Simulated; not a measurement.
# Ytterbium, beta-Sn type under PBE: structure, energy and stiffness

The plan for ytterbium in the beta-Sn type structure: relax it, solve it on a dense k-mesh, switch on spin-orbit coupling, then scale the cell to 7 volumes from 88 to 112 % of the relaxed one and try a fit of the equation of state. The k-meshes are 10×10×7 for the relaxation; 16×16×9 for the dense run; 10×10×5 for spin-orbit coupling; 11×11×6 for the volumes.

Program: an electronic-structure code. Level of theory: DFT PBE, plane waves (420 eV) with PAW, scalar-relativistic. These are calculated values, not measurements.

**1. The system as given**

The structure is tetragonal, space group I4_1/amd (No. 141). The conventional cell has a = 6.822 Å, b = 6.822 Å, c = 3.725 Å, α = 90.00°, β = 90.00°, γ = 90.00°. Yb (site symmetry -4m2) has 6 Yb at 3.54 to 3.73 Å as nearest neighbours.

Structure file:

```xyz
2
Lattice="-3.4112 3.4112 1.8625 3.4112 -3.4112 1.8625 3.4112 3.4112 -1.8625" Properties=species:S:1:pos:R:3 pbc="T T T"
Yb    0.0000    0.0000    0.0000
Yb    0.0000    3.4112    0.9313
```

**2. Geometry optimisation**

input.yaml reads:

```yaml
crystal:
  lattice:
    - [-3.4112000727, 3.4112000727, 1.8625152397]
    - [3.4112000727, -3.4112000727, 1.8625152397]
    - [3.4112000727, 3.4112000727, -1.8625152397]
  atoms:
    - { symbol: Yb, position: [0.0, 0.0, 0.0] }
    - { symbol: Yb, position: [0.75, 0.25, 0.5] }
hamiltonian:
  xc: pbe
  pseudopotentials:
    kind: paw
    paw:
      Yb: "pseudopotentials/Yb.paw"
basis:
  ecutwfc: 420
  fft_grid_basis: typed
kpoints:
  mp_grid: { grid: [10, 10, 7], shift: [0, 0, 0] }
magnetization:
  spin_polarized: false
scf:
  occupations: { method: fermi_dirac, width: 0.1 }
relax:
  max_steps: 60
  f_tol: 0.01
  cell: {}
```

Launch:

```
dft run input.yaml --threads 1 --pin off --max-ram 3584MiB --backend cpu --events-out ev --progress --plain --runs-dir out
```

What it wrote:

```text
Warning: crystal.symmetry: narrowed to the stabiliser of the k-point mesh — unitary ops 16 → 4; excluded 12 operations that carry a point of the 10×10×7 mesh (shift [0, 0, 0]) off the mesh (the run samples exactly the mesh kpoints.mp_grid names, as under crystal.symmetry.detect: false, and its converged state has the mesh's symmetry, not the crystal's; ε∞, the Born charges and the force constants of a linear response (`dielectric:` by the response, `phonons.method: dfpt`) are averaged over those of the crystal's operations that the state keeps within a tolerance, where `mesh_tensors`, `unaveraged_element` or `gamma_mean_max_change_ev_ang2` stands beside them; a row that `dielectric.field_direction` solves alone is averaged likewise, with nothing beside; a Γ-centred mesh of equal divisions is mapped onto itself by every operation and keeps the whole group, as does a half-shifted one under kpoints.further_shifts: images)
band count auto-derived: 30 (N_el = 48.0; filled up to band 24; 29 by the electrons, moments and atoms)
Engine: dft, x86_64-unknown-linux-gnu
Pseudopotentials: kind: paw
Pseudopotential: Yb, paw, valence charge 24, recommended cutoff 420 eV (normal), <dir>
Functional definition: PBE
  parameter kappa = 0.804
  parameter beta = 0.06672455060314922
  exchange = pbe_x(kappa = kappa, mu = beta*pi^2/3)
  correlation = pbe_c(beta = beta)
Crystal: 2 atoms, lattice volume = 86.691 Å³
Basis set: ecut = 420 eV, 1715 PW (Γ), exchange–correlation on 72×72×72 points (8 copies of the dense FFT grid, shifted against one another)
Bands: 30, of which v1, the nominal top of the filled ones, is band 24 counted from 1 (23 counted from 0)
Symmetry: 4 space group operations
k-points: 196 of 700
Non-local potential: Yb, projectors of the file, l = 0: 3, l = 1: 2, l = 2: 2, l = 3: 3
PAW form: soft (Blöchl's): semilocal exchange-correlation on the pseudo side does not see the compensation charge
PAW one-centre angular grid: Yb, 590 points (default); XC on 64 Gauss nodes
Initial density: superposition of atomic densities (neutral atoms: chi_scale 0, normalization atom), corrected by the library's trained network
Initial wavefunctions: pseudopotential atomic-orbital guess
Functional: x = pbe(κ = 0.804, μ = 0.2195149727645171), c = pbe(β = 0.06672455060314922)
SCF iter   1: F=—  HF=-27589.396416 eV  |F-HF|=—  |Δ(HF+E_count)|=         —  Δρ=2.88e-3  dr2=6.89e-3  ethr=1.77e-3  ⟨swp⟩=5.8  Hψ=22303  notcnv=0
preconditioner: auto → Kerker (q_TF=auto, 2.472 Å⁻¹)  [metal: Δε(μ)=0.010 eV  Ē_g=8.979 eV  σ=0.100 eV  W_gap=0.03  n_scr=16 (ndim 8)  ℏωp=26.5 eV  f_vac=0.000  D(μ)=4.62/eV (n_scr^D=44)]
SCF iter   2: F=—  HF=-27589.375425 eV  |F-HF|=—  |Δ(HF+E_count)|=   2.10e-2  Δρ=1.18e-3  dr2=1.53e-3  ethr=1.44e-5  ⟨swp⟩=2.2  Hψ=12661  notcnv=0
SCF iter   3: F=—  HF=-27589.372419 eV  |F-HF|=—  |Δ(HF+E_count)|=   3.01e-3  Δρ=9.61e-4  dr2=1.12e-3  ethr=3.18e-6  ⟨swp⟩=1.1  Hψ=6182  notcnv=0
SCF iter   4: F=—  HF=-27589.371445 eV  |F-HF|=—  |Δ(HF+E_count)|=   9.74e-4  Δρ=4.24e-4  dr2=2.01e-4  ethr=2.33e-6  ⟨swp⟩=2.1  Hψ=9228  notcnv=0
SCF iter   5: F=—  HF=-27589.370884 eV  |F-HF|=—  |Δ(HF+E_count)|=   5.61e-4  Δρ=1.38e-4  dr2=2.93e-5  ethr=4.20e-7  ⟨swp⟩=2.0  Hψ=8363  notcnv=0
SCF iter   6: F=—  HF=-27589.370827 eV  |F-HF|=—  |Δ(HF+E_count)|=   5.65e-5  Δρ=6.63e-5  dr2=4.30e-6  ethr=6.11e-8  ⟨swp⟩=2.7  Hψ=11812  notcnv=0
SCF iter   7: F=—  HF=-27589.370827 eV  |F-HF|=—  |Δ(HF+E_count)|=   1.20e-7  Δρ=3.04e-5  dr2=1.15e-6  ethr=8.96e-9  ⟨swp⟩=2.1  Hψ=9165  notcnv=0
SCF iter   8: F=—  HF=-27589.370827 eV  |F-HF|=—  |Δ(HF+E_count)|=   8.19e-7  Δρ=1.07e-5  dr2=1.21e-7  ethr=2.40e-9  ⟨swp⟩=2.0  Hψ=8882  notcnv=0
SCF iter   9: F=-27589.370826 eV  HF=-27589.370826 eV  |F-HF|=1.72e-8  |Δ(HF+E_count)|=   3.52e-7  Δρ=1.90e-6  dr2=2.87e-9  ethr=2.08e-10  ⟨swp⟩=6.0  Hψ=28932  notcnv=0
SCF 1 converged in 9 iterations: F = -27589.370826 eV  dr2 = 2.87e-9
relax step   1: F+E_penalty+E_count = -27589.37082626 eV  Δ(F+E_penalty+E_count) = +0.000e0 eV  max|allowed force component| = 2.148e-4 eV/Å  Δτ_max = 0.0000 Å  P = -1.732 GPa  Ω = 86.691 Å³  (9 SCF iters, dr2 threshold 1.00e-7 eV, accepted)
Crystal: 2 atoms, lattice volume = 82.243 Å³
Basis set: ecut = 420 eV, 1575 PW (Γ), exchange–correlation on 72×72×72 points (8 copies of the dense FFT grid, shifted against one another)
Initial density: handed on by an earlier stage of this run
Initial wavefunctions: those handed on with the density
iter 1 solved again at ethr=1.37e-4 eV; its pass at ethr=3.10e-3 eV (dr2=6.55e-2 eV) is discarded
SCF iter   1: F=—  HF=-27589.422930 eV  |F-HF|=—  |Δ(HF+E_count)|=         —  Δρ=1.01e-2  dr2=6.73e-2  ethr=1.37e-4  ⟨swp⟩=1.1  Hψ=36336  notcnv=0
preconditioner: auto → Kerker (q_TF=auto, 2.494 Å⁻¹)  [metal: Δε(μ)=0.022 eV  Ē_g=8.976 eV  σ=0.100 eV  W_gap=0.06  n_scr=16 (ndim 8)  ℏωp=27.2 eV  f_vac=0.000  D(μ)=5.48/eV (n_scr^D=54)]
SCF iter   2: F=—  HF=-27589.419009 eV  |F-HF|=—  |Δ(HF+E_count)|=   3.92e-3  Δρ=4.91e-3  dr2=1.60e-2  ethr=1.37e-4  ⟨swp⟩=1.0  Hψ=5881  notcnv=0
SCF iter   3: F=—  HF=-27589.418208 eV  |F-HF|=—  |Δ(HF+E_count)|=   8.01e-4  Δρ=1.45e-3  dr2=1.68e-3  ethr=3.34e-5  ⟨swp⟩=1.7  Hψ=6159  notcnv=0
SCF iter   4: F=—  HF=-27589.418104 eV  |F-HF|=—  |Δ(HF+E_count)|=   1.04e-4  Δρ=1.84e-4  dr2=2.48e-5  ethr=3.50e-6  ⟨swp⟩=2.8  Hψ=10458  notcnv=0
SCF iter   5: F=—  HF=-27589.418120 eV  |F-HF|=—  |Δ(HF+E_count)|=   1.60e-5  Δρ=8.31e-5  dr2=9.86e-6  ethr=5.18e-8  ⟨swp⟩=2.0  Hψ=10396  notcnv=0
SCF iter   6: F=—  HF=-27589.418118 eV  |F-HF|=—  |Δ(HF+E_count)|=   1.23e-6  Δρ=4.84e-5  dr2=2.54e-6  ethr=2.05e-8  ⟨swp⟩=2.2  Hψ=10613  notcnv=0
SCF iter   7: F=—  HF=-27589.418118 eV  |F-HF|=—  |Δ(HF+E_count)|=   2.09e-7  Δρ=2.62e-5  dr2=3.93e-7  ethr=5.30e-9  ⟨swp⟩=1.1  Hψ=6288  notcnv=0
SCF iter   8: F=-27589.418118 eV  HF=-27589.418118 eV  |F-HF|=1.04e-8  |Δ(HF+E_count)|=  9.57e-10  Δρ=6.87e-6  dr2=1.83e-8  ethr=4.17e-10  ⟨swp⟩=6.0  Hψ=30466  notcnv=0
SCF 2 converged in 8 iterations: F = -27589.418118 eV  dr2 = 1.83e-8
relax step   2: F+E_penalty+E_count = -27589.41811825 eV  Δ(F+E_penalty+E_count) = -4.729e-2 eV  max|allowed force component| = 2.277e-4 eV/Å  Δτ_max = 0.0001 Å  P = -1.360 GPa  Ω = 82.243 Å³  energy of the carried Pulay correction = +1.327e-3 eV  (8 SCF iters, dr2 threshold 2.00e-7 eV, accepted)
Crystal: 2 atoms, lattice volume = 72.796 Å³
Basis set: ecut = 420 eV, 1445 PW (Γ), exchange–correlation on 72×72×72 points (8 copies of the dense FFT grid, shifted against one another)
iter 1 solved again at ethr=1.07e-3 eV; its pass at ethr=3.10e-3 eV (dr2=5.13e-1 eV) is discarded
SCF iter   1: F=—  HF=-27589.507078 eV  |F-HF|=—  |Δ(HF+E_count)|=         —  Δρ=2.89e-2  dr2=4.85e-1  ethr=1.07e-3  ⟨swp⟩=2.2  Hψ=39541  notcnv=0
preconditioner: auto → Kerker (q_TF=auto, 2.545 Å⁻¹)  [metal: Δε(μ)=0.003 eV  Ē_g=9.043 eV  σ=0.100 eV  W_gap=0.01  n_scr=16 (ndim 8)  ℏωp=28.9 eV  f_vac=0.000  D(μ)=6.27/eV (n_scr^D=82)]
SCF iter   2: F=—  HF=-27589.478058 eV  |F-HF|=—  |Δ(HF+E_count)|=   2.90e-2  Δρ=1.47e-2  dr2=1.29e-1  ethr=1.01e-3  ⟨swp⟩=1.6  Hψ=7577  notcnv=0
SCF iter   3: F=—  HF=-27589.469079 eV  |F-HF|=—  |Δ(HF+E_count)|=   8.98e-3  Δρ=1.41e-3  dr2=1.30e-3  ethr=2.68e-4  ⟨swp⟩=1.7  Hψ=8078  notcnv=0
SCF iter   4: F=—  HF=-27589.469278 eV  |F-HF|=—  |Δ(HF+E_count)|=   1.99e-4  Δρ=7.57e-4  dr2=5.39e-4  ethr=2.70e-6  ⟨swp⟩=2.0  Hψ=10920  notcnv=0
SCF iter   5: F=—  HF=-27589.468925 eV  |F-HF|=—  |Δ(HF+E_count)|=   3.53e-4  Δρ=6.51e-4  dr2=3.70e-4  ethr=1.12e-6  ⟨swp⟩=2.0  Hψ=9091  notcnv=0
SCF iter   6: F=—  HF=-27589.468928 eV  |F-HF|=—  |Δ(HF+E_count)|=   2.44e-6  Δρ=1.31e-4  dr2=8.95e-6  ethr=7.71e-7  ⟨swp⟩=1.0  Hψ=5880  notcnv=0
SCF iter   7: F=—  HF=-27589.468932 eV  |F-HF|=—  |Δ(HF+E_count)|=   4.07e-6  Δρ=1.22e-4  dr2=7.34e-6  ethr=1.86e-8  ⟨swp⟩=2.0  Hψ=10825  notcnv=0
SCF iter   8: F=—  HF=-27589.468930 eV  |F-HF|=—  |Δ(HF+E_count)|=   1.75e-6  Δρ=2.25e-5  dr2=2.66e-7  ethr=1.53e-8  ⟨swp⟩=2.0  Hψ=8704  notcnv=0
SCF iter   9: F=-27589.468930 eV  HF=-27589.468930 eV  |F-HF|=1.11e-7  |Δ(HF+E_count)|=   4.32e-8  Δρ=1.05e-5  dr2=2.72e-8  ethr=4.17e-10  ⟨swp⟩=6.0  Hψ=29117  notcnv=0
SCF 3 converged in 9 iterations: F = -27589.468930 eV  dr2 = 2.72e-8
relax step   3: F+E_penalty+E_count = -27589.46892990 eV  Δ(F+E_penalty+E_count) = -5.081e-2 eV  max|allowed force component| = 4.158e-4 eV/Å  Δτ_max = 0.0004 Å  P = -0.071 GPa  Ω = 72.796 Å³  energy of the carried Pulay correction = +4.586e-3 eV  (9 SCF iters, dr2 threshold 2.00e-7 eV, accepted)
[... from here on, the SCF cycles and remarks between the steps are left out ...]
relax step   4: F+E_penalty+E_count = -27589.46947434 eV  Δ(F+E_penalty+E_count) = -5.444e-4 eV  max|allowed force component| = 3.623e-4 eV/Å  Δτ_max = 0.0005 Å  P = +0.014 GPa  Ω = 72.291 Å³  energy of the carried Pulay correction = +4.781e-3 eV  (7 SCF iters, dr2 threshold 8.22e-8 eV, accepted)
relax step   5: F+E_penalty+E_count = -27589.46947074 eV  Δ(F+E_penalty+E_count) = +3.592e-6 eV  max|allowed force component| = 2.848e-3 eV/Å  Δτ_max = 0.0004 Å  P = +0.001 GPa  Ω = 72.366 Å³  energy of the carried Pulay correction = +4.752e-3 eV  (6 SCF iters, dr2 threshold 7.78e-9 eV, accepted)
relax step   6: F+E_penalty+E_count = -27589.46933890 eV  Δ(F+E_penalty+E_count) = +1.318e-4 eV  max|allowed force component| = 1.448e-2 eV/Å  Δτ_max = 0.0071 Å  P = -0.064 GPa  Ω = 72.754 Å³  energy of the carried Pulay correction = +4.602e-3 eV  (11 SCF iters, accepted)
relax step   7: F+E_penalty+E_count = -27589.47164469 eV  Δ(F+E_penalty+E_count) = -2.306e-3 eV  max|allowed force component| = 1.733e-2 eV/Å  Δτ_max = 0.0099 Å  P = -0.170 GPa  Ω = 73.460 Å³  energy of the carried Pulay correction = +4.334e-3 eV  (7 SCF iters, dr2 threshold 1.50e-7 eV, accepted)
relax step   8: F+E_penalty+E_count = -27589.49056252 eV  Δ(F+E_penalty+E_count) = -1.892e-2 eV  max|allowed force component| = 4.281e-2 eV/Å  Δτ_max = 0.0074 Å  P = -0.321 GPa  Ω = 74.656 Å³  energy of the carried Pulay correction = +3.890e-3 eV  (8 SCF iters, dr2 threshold 2.00e-7 eV, accepted)
relax step   9: F+E_penalty+E_count = -27589.54407508 eV  Δ(F+E_penalty+E_count) = -5.351e-2 eV  max|allowed force component| = 7.348e-2 eV/Å  Δτ_max = 0.0156 Å  P = -0.334 GPa  Ω = 74.941 Å³  energy of the carried Pulay correction = +3.786e-3 eV  (7 SCF iters, dr2 threshold 2.00e-7 eV, accepted)
relax step  10: F+E_penalty+E_count = -27589.63264071 eV  Δ(F+E_penalty+E_count) = -8.857e-2 eV  max|allowed force component| = 9.542e-2 eV/Å  Δτ_max = 0.0181 Å  P = -0.289 GPa  Ω = 74.569 Å³  energy of the carried Pulay correction = +3.922e-3 eV  (8 SCF iters, dr2 threshold 2.00e-7 eV, accepted)
relax step  11: F+E_penalty+E_count = -27589.74807867 eV  Δ(F+E_penalty+E_count) = -1.154e-1 eV  max|allowed force component| = 1.099e-1 eV/Å  Δτ_max = 0.0203 Å  P = -0.266 GPa  Ω = 73.723 Å³  energy of the carried Pulay correction = +4.235e-3 eV  (8 SCF iters, dr2 threshold 2.00e-7 eV, accepted)
relax step  12: F+E_penalty+E_count = -27589.87154636 eV  Δ(F+E_penalty+E_count) = -1.235e-1 eV  max|allowed force component| = 1.169e-1 eV/Å  Δτ_max = 0.0226 Å  P = -0.314 GPa  Ω = 72.425 Å³  energy of the carried Pulay correction = +4.728e-3 eV  (8 SCF iters, dr2 threshold 2.00e-7 eV, accepted)
relax step  13: F+E_penalty+E_count = -27589.99162270 eV  Δ(F+E_penalty+E_count) = -1.201e-1 eV  max|allowed force component| = 7.431e-2 eV/Å  Δτ_max = 0.0587 Å  P = -0.581 GPa  Ω = 71.535 Å³  energy of the carried Pulay correction = +5.075e-3 eV  (8 SCF iters, dr2 threshold 2.00e-7 eV, accepted)
relax step  14: F+E_penalty+E_count = -27590.04447526 eV  Δ(F+E_penalty+E_count) = -5.285e-2 eV  max|allowed force component| = 2.716e-2 eV/Å  Δτ_max = 0.0787 Å  P = -0.362 GPa  Ω = 69.482 Å³  energy of the carried Pulay correction = +5.903e-3 eV  (9 SCF iters, dr2 threshold 2.00e-7 eV, accepted)
relax step  15: F+E_penalty+E_count = -27590.04435735 eV  Δ(F+E_penalty+E_count) = +1.179e-4 eV  max|allowed force component| = 3.542e-2 eV/Å  Δτ_max = 0.0683 Å  P = +0.327 GPa  Ω = 67.931 Å³  energy of the carried Pulay correction = +6.555e-3 eV  (9 SCF iters, dr2 threshold 2.00e-7 eV, rejected (line search))
relax step  16: F+E_penalty+E_count = -27590.04683423 eV  Δ(F+E_penalty+E_count) = -2.359e-3 eV  max|allowed force component| = 3.461e-3 eV/Å  Δτ_max = 0.0250 Å  P = -0.027 GPa  Ω = 68.716 Å³  energy of the carried Pulay correction = +6.222e-3 eV  (12 SCF iters, accepted)
relax step  17: F+E_penalty+E_count = -27590.04695745 eV  Δ(F+E_penalty+E_count) = -1.232e-4 eV  max|allowed force component| = 4.916e-4 eV/Å  Δτ_max = 0.0078 Å  P = +0.005 GPa  Ω = 68.552 Å³  energy of the carried Pulay correction = +6.291e-3 eV  (7 SCF iters, dr2 threshold 1.02e-8 eV, accepted)
relax step  18: F+E_penalty+E_count = -27590.08395476 eV  Δ(F+E_penalty+E_count) = -3.700e-2 eV  max|allowed force component| = 2.299e-4 eV/Å  Δτ_max = 0.0000 Å  P = +0.700 GPa  Ω = 68.552 Å³  stress off target by 2.10e0 GPa  SCF on the basis re-selected at this cell (its energy is not comparable with the rows above)  (9 SCF iters)
relax step  19: F+E_penalty+E_count = -27590.10400962 eV  Δ(F+E_penalty+E_count) = -2.005e-2 eV  max|allowed force component| = 4.687e-3 eV/Å  Δτ_max = 0.0474 Å  P = +0.432 GPa  Ω = 69.412 Å³  energy of the carried Pulay correction = -2.281e-4 eV  (7 SCF iters, dr2 threshold 2.00e-7 eV, accepted)
relax step  20: F+E_penalty+E_count = -27590.11600312 eV  Δ(F+E_penalty+E_count) = -1.199e-2 eV  max|allowed force component| = 2.844e-3 eV/Å  Δτ_max = 0.0682 Å  P = +0.117 GPa  Ω = 70.544 Å³  energy of the carried Pulay correction = -5.214e-4 eV  (8 SCF iters, dr2 threshold 2.00e-7 eV, accepted)
relax step  21: F+E_penalty+E_count = -27590.11665733 eV  Δ(F+E_penalty+E_count) = -6.542e-4 eV  max|allowed force component| = 1.590e-4 eV/Å  Δτ_max = 0.0152 Å  P = +0.036 GPa  Ω = 70.852 Å³  energy of the carried Pulay correction = -6.001e-4 eV  (6 SCF iters, dr2 threshold 2.00e-7 eV, accepted)
relax step  22: F+E_penalty+E_count = -27590.11663259 eV  Δ(F+E_penalty+E_count) = +2.474e-5 eV  max|allowed force component| = 1.077e-3 eV/Å  Δτ_max = 0.0000 Å  P = -0.018 GPa  Ω = 71.059 Å³  energy of the carried Pulay correction = -6.515e-4 eV  (7 SCF iters, dr2 threshold 1.13e-8 eV, accepted)
Basis set: ecut = 420 eV, 1389 PW (Γ), exchange–correlation on 50×50×90 points (8 copies of the dense FFT grid, shifted against one another)
iter 1 solved again at ethr=2.96e-7 eV; its pass at ethr=3.10e-3 eV (dr2=1.42e-4 eV) is discarded
SCF iter   1: F=—  HF=-27590.117398 eV  |F-HF|=—  |Δ(HF+E_count)|=         —  Δρ=9.01e-5  dr2=7.95e-7  ethr=2.96e-7  ⟨swp⟩=4.1  Hψ=41885  notcnv=0
preconditioner: auto → Kerker (q_TF=auto, 2.556 Å⁻¹)  [metal: Δε(μ)=0.042 eV  Ē_g=9.143 eV  σ=0.100 eV  W_gap=0.10  n_scr=22 (ndim 8)  ℏωp=29.2 eV  f_vac=0.000  D(μ)=4.19/eV (n_scr^D=36)]
SCF iter   2: F=—  HF=-27590.117401 eV  |F-HF|=—  |Δ(HF+E_count)|=   2.58e-6  Δρ=4.90e-5  dr2=4.34e-7  ethr=1.66e-9  ⟨swp⟩=2.9  Hψ=11940  notcnv=0
SCF iter   3: F=—  HF=-27590.117401 eV  |F-HF|=—  |Δ(HF+E_count)|=   1.49e-7  Δρ=2.05e-5  dr2=3.18e-7  ethr=9.04e-10  ⟨swp⟩=2.0  Hψ=10678  notcnv=0
SCF iter   4: F=—  HF=-27590.117401 eV  |F-HF|=—  |Δ(HF+E_count)|=   7.80e-8  Δρ=6.68e-6  dr2=4.50e-8  ethr=6.63e-10  ⟨swp⟩=1.0  Hψ=5880  notcnv=0
SCF iter   5: F=—  HF=-27590.117401 eV  |F-HF|=—  |Δ(HF+E_count)|=   1.30e-8  Δρ=2.72e-6  dr2=2.44e-9  ethr=9.38e-11  ⟨swp⟩=3.0  Hψ=10570  notcnv=0
SCF iter   6: F=—  HF=-27590.117401 eV  |F-HF|=—  |Δ(HF+E_count)|=   1.88e-9  Δρ=5.16e-7  dr2=2.79e-10  ethr=5.09e-12  ⟨swp⟩=2.0  Hψ=10374  notcnv=0
SCF iter   7: F=—  HF=-27590.117401 eV  |F-HF|=—  |Δ(HF+E_count)|=  2.18e-11  Δρ=1.71e-7  dr2=2.97e-11  ethr=1.00e-12  ⟨swp⟩=1.1  Hψ=5898  notcnv=0
SCF iter   8: F=-27590.117401 eV  HF=-27590.117401 eV  |F-HF|=1.46e-11  |Δ(HF+E_count)|=    0.00e0  Δρ=4.00e-8  dr2=7.03e-13  ethr=1.00e-12  ⟨swp⟩=7.0  Hψ=34851  notcnv=0
SCF 23 converged in 8 iterations: F = -27590.117401 eV  dr2 = 7.03e-13
relax step  23: F+E_penalty+E_count = -27590.11740110 eV  Δ(F+E_penalty+E_count) = -7.685e-4 eV  max|allowed force component| = 1.079e-3 eV/Å  Δτ_max = 0.0000 Å  P = -0.012 GPa  Ω = 71.059 Å³  stress off target by 3.64e-2 GPa  SCF on the basis re-selected at this cell (its energy is not comparable with the rows above)  (8 SCF iters)
basis re-selected at this cell: Δ(F+E_penalty+E_count) = -7.685e-4 eV, ΔP = +0.006 GPa vs the last step (what re-selecting the basis moved, of the pressure what is left beyond the Pulay correction that the steps carried, after the strain that the cell walked since its last selection, with what the two solves' SCF thresholds leave and, on support functions, any second-order correction that the steps lacked; it is no measure of the basis error at this ecutwfc). The dense FFT grid was sized anew with the basis: this SCF ran on 25×25×45 points, the steps before it on 25×25×40, so part of this shift can come from that change (see relax.cell in the input reference). This SCF's stress stands 3.64e-2 GPa from its target on what of the cell is left free (relax.cell.stress_tol is 5.00e-2 GPa) and its largest allowed force component is 1.08e-3 eV/Å (relax.f_tol is 1.00e-2 eV/Å): within both
SCF converged after 8 iterations
Free energy (F): -27590.117401 eV
Harris-Foulkes:  -27590.117401 eV  (|F-HF|=1.46e-11)
Internal energy: -27589.933043 eV  (E = F + TS)
E sigma→0 (E₀):  -27590.025222 eV
Entropy (-TS):   -0.184358 eV (-92.179 meV/atom)
Fermi energy:    10.790651 eV
--- Per-component energies (eV) ---
  E_band       = 0.842157
  E_kinetic    = 708.644923
  E_local      = -12518.543047  (includes V_loc(G=0)·N_el)
  E_nonlocal   = 1097.542015
  E_hartree    = 5441.502626
  E_xc         = -326.266336
  E_vxc        = -406.198424  (∫ρ·V_xc dr)
  E_paw        = -14706.089976  (= ΣΔE_a)
  E_vpaw       = 236.391342  (= ΣTr[D̂ρ^β])
  E_aug_tail   = 0.000005  (compensation charges beyond the density's cutoff)
  E_ewald      = -7286.723253
  E_smearing   = -0.184358  (= −TS)
  E_closure    = 0.000000  (closes the sum)
  Σ components = -27590.117401   (vs F -27590.117401, Δ=0.00e0)
--- Forces (eV/Å), atoms counted from 1 ---
  atom   1  Yb     0.00107854    -0.00107854    -0.00000000
  atom   2  Yb    -0.00107854     0.00107854     0.00000000
  max |Σ_I F_I| component: 2.17e-19 eV/Å
--- Stress (GPa, compression-positive) ---
       -0.017319       0.019053      -0.000099
        0.019053      -0.017319      -0.000099
       -0.000099      -0.000099      -0.001383
  P = ⅓ Tr σ = -0.0120 GPa (-0.120 kbar)
--- Relaxed structure (21 steps of the walk, 20 accepted, 2 SCFs on fresh bases) ---
  F+E_penalty+E_count = -27590.11740110 eV   max|allowed force component| = 1.079e-3 eV/Å   (the final SCF, on the basis selected at the relaxed cell)
  cell:  # Å, volume = 71.0593 Å³
    - [-2.0383382189105244, 2.47512230407644, 1.814782862431174]
    - [2.47512230407644, -2.0383382189105244, 1.814782862431174]
    - [4.215548896479452, 4.215548896479452, -1.0148120104814384]
  atoms:
    - { symbol: Yb, position: [0.04171547460334674, -0.04171547460334674, -2.1627387266949876e-33] }
    - { symbol: Yb, position: [0.7082845253966532, 0.29171547460334674, 0.5] }
```

Run time: 14 min. Hardware: 1 thread of Intel Xeon Platinum 8259CL at 2.50GHz (Skylake/Cascade Lake), shared host; peak memory 0.84 GiB.

Step by step:

```tsv
step	energy change (meV/atom)	largest force (eV/Å)	pressure (GPa)	volume (Å³/atom)	accepted
1	0.00	0.0002	-1.73	43.346	yes
2	-23.65	0.0002	-1.36	41.122	yes
3	-49.05	0.0004	-0.07	36.398	yes
4	-49.32	0.0004	0.01	36.146	yes
5	-49.32	0.0028	0.00	36.183	yes
6	-49.26	0.0145	-0.06	36.377	yes
7	-50.41	0.0173	-0.17	36.730	yes
8	-59.87	0.0428	-0.32	37.328	yes
9	-86.62	0.0735	-0.33	37.470	yes
10	-130.91	0.0954	-0.29	37.284	yes
11	-188.63	0.1099	-0.27	36.862	yes
12	-250.36	0.1169	-0.31	36.212	yes
13	-310.40	0.0743	-0.58	35.767	yes
14	-336.82	0.0272	-0.36	34.741	yes
15	-336.77	0.0354	0.33	33.966	no
16	-338.00	0.0035	-0.03	34.358	yes
17	-338.07	0.0005	0.00	34.276	yes
18	-356.56	0.0002	0.70	34.276	yes
19	-366.59	0.0047	0.43	34.706	yes
20	-372.59	0.0028	0.12	35.272	yes
21	-372.92	0.0002	0.04	35.426	yes
22	-372.90	0.0011	-0.02	35.530	yes
23	-373.29	0.0011	-0.01	35.530	yes
```

Steps that repeat a cell are solved on a basis chosen anew, so their changes of energy are no gain of the relaxation.

Changes in the cell that was computed:

|  | before | after | change |
| --- | --- | --- | --- |
| a (Å) | 5.171 | 3.684 | -28.8 % |
| b (Å) | 5.171 | 3.684 | -28.8 % |
| c (Å) | 5.171 | 6.047 | +16.9 % |
| α (°) | 97.45 | 90.00 | -7.6 % |
| β (°) | 97.45 | 90.00 | -7.6 % |
| γ (°) | 137.78 | 120.05 | -12.9 % |
| volume (Å³/atom) | 43.346 | 35.530 | -18.0 % |
| shortest distance (Å) | 3.536 | 3.682 | +4.1 % |
| space group (spins left aside) | I4_1/amd | P6_3/mmc | changed |

(Continued in part 2 of 2.)
